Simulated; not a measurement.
# NdTeCl: the cost of one run

Method: DFT PBE, scalar-relativistic, plane waves, PAW; 4f electrons in the core of a trivalent norm-conserving potential.

2 further runs of the same task are left out: 1 that didn't finish, 1 set aside as unsound or not needed.

## Step 1: Starting point

The structure is tetragonal, space group P4_2/mmc (No. 131). The conventional cell has a = 4.488 Å, b = 4.488 Å, c = 8.447 Å, α = 90.00°, β = 90.00°, γ = 90.00°. Nd (site symmetry -4m2) is surrounded by 4 Cl at 3.08 Å. Te (site symmetry mmm) has 2 Cl at 2.24 Å as nearest neighbours. Cl (site symmetry mmm) has 2 Te at 2.24 Å and 4 Nd at 3.08 Å as nearest neighbours.

Coordinates:

```
CELL_PARAMETERS angstrom
4.48846 0.00000 0.00000
0.00000 4.48846 0.00000
0.00000 0.00000 8.44706
ATOMIC_POSITIONS crystal
Nd 0.00000 0.00000 0.75000
Nd 0.00000 0.00000 0.25000
Te 0.50000 0.50000 0.00000
Te 0.50000 0.50000 0.50000
Cl 0.50000 0.00000 0.50000
Cl 0.00000 0.50000 0.00000
```

A structure generator made this guess: species swapped into a database cell of HoCoC (P4_2/mmc, No. 131), with Nd on the Ho sites, Te on the Co sites and Cl on the C sites. Lengths come from tabulated atomic sizes and are only a guess.

## Step 2: The guess as it stands, on a coarse mesh

input.yaml reads:

```yaml
crystal:
  lattice:
    - [4.48845578, 0.0, 0.0]
    - [0.0, 4.48845578, 0.0]
    - [0.0, 0.0, 8.44706331]
  atoms:
    - { symbol: Nd, position: [0.0, 0.0, 0.75] }
    - { symbol: Nd, position: [0.0, 0.0, 0.25] }
    - { symbol: Te, position: [0.5, 0.5, 0.0] }
    - { symbol: Te, position: [0.5, 0.5, 0.5] }
    - { symbol: Cl, position: [0.5, 0.0, 0.5] }
    - { symbol: Cl, position: [0.0, 0.5, 0.0] }
basis:
  ecutwfc: 660
kpoints:
  mp_grid: { grid: [4, 4, 2] }
hamiltonian:
  xc: pbe
  pseudopotentials:
    kind: paw
    paw: { Nd: "pseudopotentials/pbe/nc/lanthanide_3plus/Nd.nc.paw" }
scf:
  occupations: { method: gaussian, width: 0.1 }
  lower_state_search: "off"
output:
  forces: true
  stress: true
  eigenvalues: true
```

Started as:

```console
$ dft run input.yaml --threads 1 --pin off --max-ram 2560MiB --backend cpu --events-out ev --progress --plain --runs-dir out
```

**Question.** How long does this run take on 1 thread of Intel Xeon 6975P-C (Granite Rapids), shared host, and how much memory does it need?

About 7.2 s, with a peak of 0.55 GiB.
